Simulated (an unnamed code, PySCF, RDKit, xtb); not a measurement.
# AgPBrF3: ranking a sample of isomers, part 2 of 2

Which of a sample of isomers of AgPBrF3 is the most stable in the gas at 298.15 K, and what are its properties? The sample is small against all isomers, and the most stable one of this formula need not be in it. One structure proposed beforehand is put among the starts (marked given), to see whether the search confirms or beats it.

xtb, the unnamed code and PySCF; isolated molecules. The steps go on from the part before.

## 12. The ranking

Energies in kcal/mol from c575d; G adds the thermal terms to the CCSD(T)/def2-SVP + MP2/def2-TZVPP - MP2/def2-SVP energy. The columns left of the relaxed level are at the tight-binding geometries.

| label | SMILES | spin | GFN2-xTB | HF/STO-3G | r2SCAN-D4/def2-SVP | PBE0-D4/def2-SVP | HF/def2-SVP | MP2/def2-SVP | CCSD(T)/def2-SVP + MP2/def2-TZVPP - MP2/def2-SVP | G | share at equilibrium | T1 |
| --- | --- | --- | --- | --- | --- | --- | --- | --- | --- | --- | --- | --- |
| c575d | [F][P]([F])([F])[Ag][Br] ‡ | singlet | 0.0 | 0.0 | 0.0 | 0.0 | 0.0 | 0.0 | 0.0 | 0.0 | 100.0 % | 0.015 |
| c378 | [Br][Ag].[F][P]([F])[F] ‡ | singlet | 7.8 | 9.3 | 16.5 | 14.5 | -1.0 | 13.8 | 19.7 | 19.3 | < 0.1 % | 0.015 |

‡ marks the bonded skeleton alone, with all bonds drawn single: no Lewis structure was assigned that passes a check against the bond lengths.

Lowest found: c575d, `[F][P]([F])([F])[Ag][Br]` ‡, a singlet. Bond lengths: Ag1–Br2 2.394 Å, Ag1–P6 2.309 Å, F3–P6 1.574 Å, F4–P6 1.574 Å, F5–P6 1.574 Å. Angles: Br2–Ag1–P6 180.0°, Ag1–P6–F3 118.2°, Ag1–P6–F4 118.2°, Ag1–P6–F5 118.3°, F3–P6–F4 99.4°, F3–P6–F5 99.4°, F4–P6–F5 99.4°.

```xyz
6

Ag    1.8533   -0.0258   -1.4513
Br    2.8656    2.1342   -1.6481
F    -0.2112   -2.3227   -0.1438
F     0.0887   -2.6782   -2.4998
F     1.8049   -3.3429   -0.9571
P     0.8762   -2.1092   -1.2615
```

‡ marks the bonded skeleton alone, with all bonds drawn single: no Lewis structure was assigned that passes a check against the bond lengths.

## 13. Density, orbitals and dipole (PBE0/def2-TZVPD)

File input.yaml:

```yaml
crystal:
  periodic: [false, false, false]
  atoms:
    - symbol: Ag
      position_ang: [1.853307, -0.025800, -1.451344]
    - symbol: Br
      position_ang: [2.865557, 2.134221, -1.648050]
    - symbol: F
      position_ang: [-0.211204, -2.322685, -0.143829]
    - symbol: F
      position_ang: [0.088730, -2.678242, -2.499784]
    - symbol: F
      position_ang: [1.804880, -3.342914, -0.957105]
    - symbol: P
      position_ang: [0.876168, -2.109223, -1.261514]
basis:
  gaussian:
    orbitals: def2-TZVPD
hamiltonian:
  xc: {name: PBE0}
output: {forces: true, orbitals: {seedname: orbitals}}
```

The run is started by

```
$ dft run input.yaml --threads 2 --pin off --max-ram 5220MiB --events-out events.jsonl --progress --plain --runs-dir runs
```

Log, cut to the lines that bear on the results:

```text
Warning: RAYON_NUM_THREADS=2 ignored (pool sized by the plan → 2); use --threads N
Functional definition: PBE0
  name "PBE0"
[...]
1741 factors; their error is unknown
[...]
mean field -91475.24328594 eV, -3361.6531866113 hartree, gradient 3.4e-5 eV, S^2 0.000000; 0 other end points of the search recorded, 0 dependent functions left out
[...]
reference -91475.24334124 eV, -3361.6531886437 hartree; 48, 48 occupied and 212, 212 virtual orbitals, 1741 factors
Total energy: -91475.24334124 eV, -3361.6531886437 hartree
Atom 0 at     1.853307    -0.025800    -1.451344 Å, force    -0.049898    -0.106237     0.009647 eV/Å
Atom 1 at     2.865557     2.134221    -1.648050 Å, force    -0.007737    -0.016715     0.001532 eV/Å
Atom 2 at    -0.211204    -2.322685    -0.143829 Å, force     0.704130     0.134977    -0.725144 eV/Å
Atom 3 at     0.088730    -2.678242    -2.499784 Å, force     0.509445     0.365851     0.804060 eV/Å
Atom 4 at     1.804880    -3.342914    -0.957105 Å, force    -0.604403     0.797429    -0.197249 eV/Å
Atom 5 at     0.876168    -2.109223    -1.261514 Å, force    -0.551537    -1.175306     0.107154 eV/Å
Dipole moment:    -0.482289    -1.029144     0.093712 e Å
```

Run time: 19 s. Hardware: 2 threads of Arm Neoverse V1, shared host; peak memory 1.1 GiB.

## 14. Electronic excitations (TD-PBE0/def2-SVPD)

An in-house driver calls PySCF's response routines at TD-PBE0/def2-SVPD; it has no typed input.

Log:

```text
coarse grid: 37856 points
cycle   1  E = -3359.6277312837  dE = -1.175e+01  |g| = 2.038e+00  |ddm| = 8.493e+00
cycle   2  E = -3333.0045288082  dE =  2.662e+01  |g| = 6.641e+00  |ddm| = 6.372e+01
cycle   3  E = -3360.5104420634  dE = -2.751e+01  |g| = 1.085e+00  |ddm| = 6.374e+01
cycle   4  E = -3360.6972983916  dE = -1.869e-01  |g| = 7.810e-01  |ddm| = 1.904e+00
cycle   5  E = -3360.8113036080  dE = -1.140e-01  |g| = 1.031e-01  |ddm| = 1.091e+00
cycle   6  E = -3360.8130068948  dE = -1.703e-03  |g| = 6.556e-02  |ddm| = 2.672e-01
cycle   7  E = -3360.8141289225  dE = -1.122e-03  |g| = 1.531e-02  |ddm| = 1.137e-01
cycle   8  E = -3360.8141646260  dE = -3.570e-05  |g| = 1.480e-03  |ddm| = 1.927e-02
cycle   9  E = -3360.8141651307  dE = -5.047e-07  |g| = 2.597e-04  |ddm| = 2.190e-03
final grid: 74256 points
cycle  10  E = -3360.8140376458  dE = -9.202e-08  |g| = 3.709e-04  |ddm| = 1.934e-03
cycle  11  E = -3360.8140376180  dE =  2.789e-08  |g| = 5.410e-04  |ddm| = 1.103e-03
cycle  12  E = -3360.8140376756  dE = -5.762e-08  |g| = 4.527e-05  |ddm| = 6.162e-04
cycle  13  E = -3360.8140376760  dE = -4.702e-10  |g| = 1.289e-05  |ddm| = 8.327e-05
converged SCF energy = -3360.8140376760

Static polarisability (au): isotropic 78.727, principal 61.803 61.803 112.574

Singlet excitations
state   eV       nm        f      main configurations
  1   4.1628    297.8   0.00000   H-1->L 0.26, H->L+1 0.26, H->L 0.24
  2   4.1929    295.7   0.00002   H->L+1 0.43, H-1->L 0.43
  3   4.1929    295.7   0.00002   H-1->L+1 0.43, H->L 0.43
  4   4.5493    272.5   0.13697   H-1->L+1 0.25, H->L 0.25, H->L+1 0.23
  5   4.9552    250.2   0.01675   H-2->L 0.92
  6   4.9553    250.2   0.01675   H-2->L+1 0.92
  7   5.1386    241.3   0.03817   H->L+2 0.87
  8   5.1387    241.3   0.03817   H-1->L+2 0.87

Triplet excitations (Tamm-Dancoff, eV): 4.0244 4.0891 4.0892
```

The roots found:

| excited state | energy (eV) | strength |
| --- | --- | --- |
| 1 | 4.163 | 0.0000 |
| 2 | 4.193 | 0.0000 |
| 3 | 4.193 | 0.0000 |
| 4 | 4.549 | 0.1370 |
| 5 | 4.955 | 0.0168 |
| 6 | 4.955 | 0.0168 |
| 7 | 5.139 | 0.0382 |
| 8 | 5.139 | 0.0382 |

## 15. The cation at the same geometry (PBE0/def2-TZVPD)

File input.yaml:

```yaml
basis:
  gaussian:
    orbitals: def2-TZVPD
crystal:
  periodic: [false, false, false]
  atoms:
    - {symbol: Ag, position_ang: [1.853307, -0.025800, -1.451344]}
    - {symbol: Br, position_ang: [2.865557, 2.134221, -1.648050]}
    - {symbol: F, position_ang: [-0.211204, -2.322685, -0.143829]}
    - {symbol: F, position_ang: [0.088730, -2.678242, -2.499784]}
    - {symbol: F, position_ang: [1.804880, -3.342914, -0.957105]}
    - {symbol: P, position_ang: [0.876168, -2.109223, -1.261514]}
total_charge: 1
magnetization:
  spin_polarized: true
  initial_magnetization: 1
hamiltonian:
  xc: pbe0
```

The run is started by

```
$ dft run input.yaml --threads 2 --pin off --max-ram 5220MiB --events-out events.jsonl --progress --plain --runs-dir runs
```

Log:

```text
Warning: RAYON_NUM_THREADS=2 ignored (pool sized by the plan → 2); use --threads N
[... 2 set-up lines as earlier in the session ...]
  parameter a = 0.25
  parameter kappa = 0.804
  parameter beta = 0.06672455060314922
  exchange = (1 - a)*pbe_x(kappa = kappa, mu = beta*pi^2/3) + a*exact_x
  correlation = pbe_c(beta = beta)
1741 factors; their error is unknown
mean field evaluation 1: about -91455.8202 eV, gradient 5.9e1 eV
mean field evaluation 2: about -91427.8630 eV, gradient 1.1e2 eV
mean field evaluation 4: about -91465.2345 eV, gradient 4.1e0 eV
mean field evaluation 8: about -91465.7073 eV, gradient 3.0e-1 eV
mean field evaluation 16: about -91465.7075 eV, gradient 2.0e-4 eV
mean field evaluation 32: about -91465.7075 eV, gradient 3.0e-2 eV
```

Run time: 5.9 min. Hardware: 2 threads of Arm Neoverse V1, shared host.

The run was cut off at its time limit.

## 16. The anion at the same geometry (PBE0/def2-TZVPD)

Edit input.yaml of step 15 so:

```diff
@@ -1,4 +1 @@
-basis:
-  gaussian:
-    orbitals: def2-TZVPD
 crystal:
@@ -12,3 +9,6 @@
     - {symbol: P, position_ang: [0.876168, -2.109223, -1.261514]}
-total_charge: 1
+basis:
+  gaussian:
+    orbitals: def2-TZVPD
+total_charge: -1
 magnetization:
@@ -17,2 +17,4 @@
 hamiltonian:
-  xc: pbe0
+  xc: {name: PBE0}
+scf:
+  lower_state_search: off
```

The run is started by

```
$ dft run input.yaml --threads 2 --pin off --max-ram 5220MiB --events-out events.jsonl --progress --plain --runs-dir runs
```

Log, cut to the lines that bear on the results:

```text
Warning: RAYON_NUM_THREADS=2 ignored (pool sized by the plan → 2); use --threads N
[... 2 set-up lines as earlier in the session ...]
[...]
1741 factors; their error is unknown
[...]
mean field -91475.68945157 eV, -3361.6695828961 hartree, gradient 1.4e-6 eV, S^2 0.754157; 0 other end points of the search recorded, 0 dependent functions left out
reference -91475.68949806 eV, -3361.6695846045 hartree; 49, 48 occupied and 211, 212 virtual orbitals, 1741 factors
Total energy: -91475.68949806 eV, -3361.6695846045 hartree
Checks for a lower state left out: stability, starts, cluster_reference, orbital_swaps, neighbouring_geometries, increment
```

Run time: 43 s. Hardware: 2 threads of Arm Neoverse V1, shared host; peak memory 1.4 GiB.

Parent less the species with the added electron: 0.45 eV.

## 17. The triplet at the same geometry (PBE0/def2-TZVPD)

Edit input.yaml of step 16 so:

```diff
@@ -1 +1,4 @@
+basis:
+  gaussian:
+    orbitals: def2-TZVPD
 crystal:
@@ -9,12 +12,6 @@
     - {symbol: P, position_ang: [0.876168, -2.109223, -1.261514]}
-basis:
-  gaussian:
-    orbitals: def2-TZVPD
-total_charge: -1
 magnetization:
   spin_polarized: true
-  initial_magnetization: 1
+  initial_magnetization: 2
 hamiltonian:
   xc: {name: PBE0}
-scf:
-  lower_state_search: off
```

The run is started by

```
$ dft run input.yaml --threads 2 --pin off --max-ram 5220MiB --events-out events.jsonl --progress --plain --runs-dir runs
```

Log:

```text
Warning: RAYON_NUM_THREADS=2 ignored (pool sized by the plan → 2); use --threads N
[... 7 set-up lines as earlier in the session ...]
1741 factors; their error is unknown
mean field evaluation 1: about -91465.7592 eV, gradient 3.7e1 eV
mean field evaluation 2: about -91453.6038 eV, gradient 7.1e1 eV
mean field evaluation 4: about -91469.8853 eV, gradient 3.4e0 eV
mean field evaluation 8: about -91469.9800 eV, gradient 2.5e-1 eV
mean field evaluation 16: about -91470.0699 eV, gradient 2.0e-1 eV
mean field evaluation 32: about -91470.4788 eV, gradient 3.5e-5 eV
mean field evaluation 64: about -91470.1991 eV, gradient 6.6e0 eV
```

It took 5.9 min on 2 threads of Arm Neoverse V1, shared host.

The run was cut off at its time limit.

## 18. What came out

What follows sums up all 2 parts.

| quantity | value |
| --- | --- |
| lowest structure found | [F][P]([F])([F])[Ag][Br] ‡, singlet |
| next finalist | [Br][Ag].[F][P]([F])[F] ‡, singlet, 19.3 kcal/mol higher in G |
| share at equilibrium, among the finalists | 100.0 % |
| funnel | 10 starts, 4 minima at GFN2-xTB, 5 screening runs, 3 relaxed, 2 ranked |
| dipole moment (PBE0/def2-TZVPD) | 5.48 D |
| HOMO energy (PBE0/def2-TZVPD) | -7.34 eV |
| LUMO energy (PBE0/def2-TZVPD) | -2.13 eV |
| HOMO–LUMO gap (PBE0/def2-TZVPD) | 5.20 eV |
| lowest excitation (TD-PBE0/def2-SVPD) | 4.16 eV (f = 0.000) |
| lowest triplet excitation, same level, Tamm-Dancoff | 4.02 eV |
| vertical electron affinity | 0.45 eV |

The lowest structure found is `[F][P]([F])([F])[Ag][Br]` ‡. The margin of 19.3 kcal/mol over the next finalist is beyond the usual error of the last level; it says nothing of structures that weren't ranked. GFN2-xTB, HF/STO-3G, r2SCAN-D4/def2-SVP, PBE0-D4/def2-SVP and MP2/def2-SVP already put its bonding pattern lowest among the structures in one piece; HF/def2-SVP favours the singlet [Br][Ag].[F][P]([F])[F] ‡. Spin-orbit coupling, which matters for elements this heavy, is left out. The structure proposed beforehand is the winner. The search is not exhaustive (a finite list of starts, one conformer a finalist), so a lower isomer can't be ruled out. Only 1 drawn pattern was tried, so whole families of isomers are missing, and the result ranks this sample alone.

‡ marks the bonded skeleton alone, with all bonds drawn single: no Lewis structure was assigned that passes a check against the bond lengths.
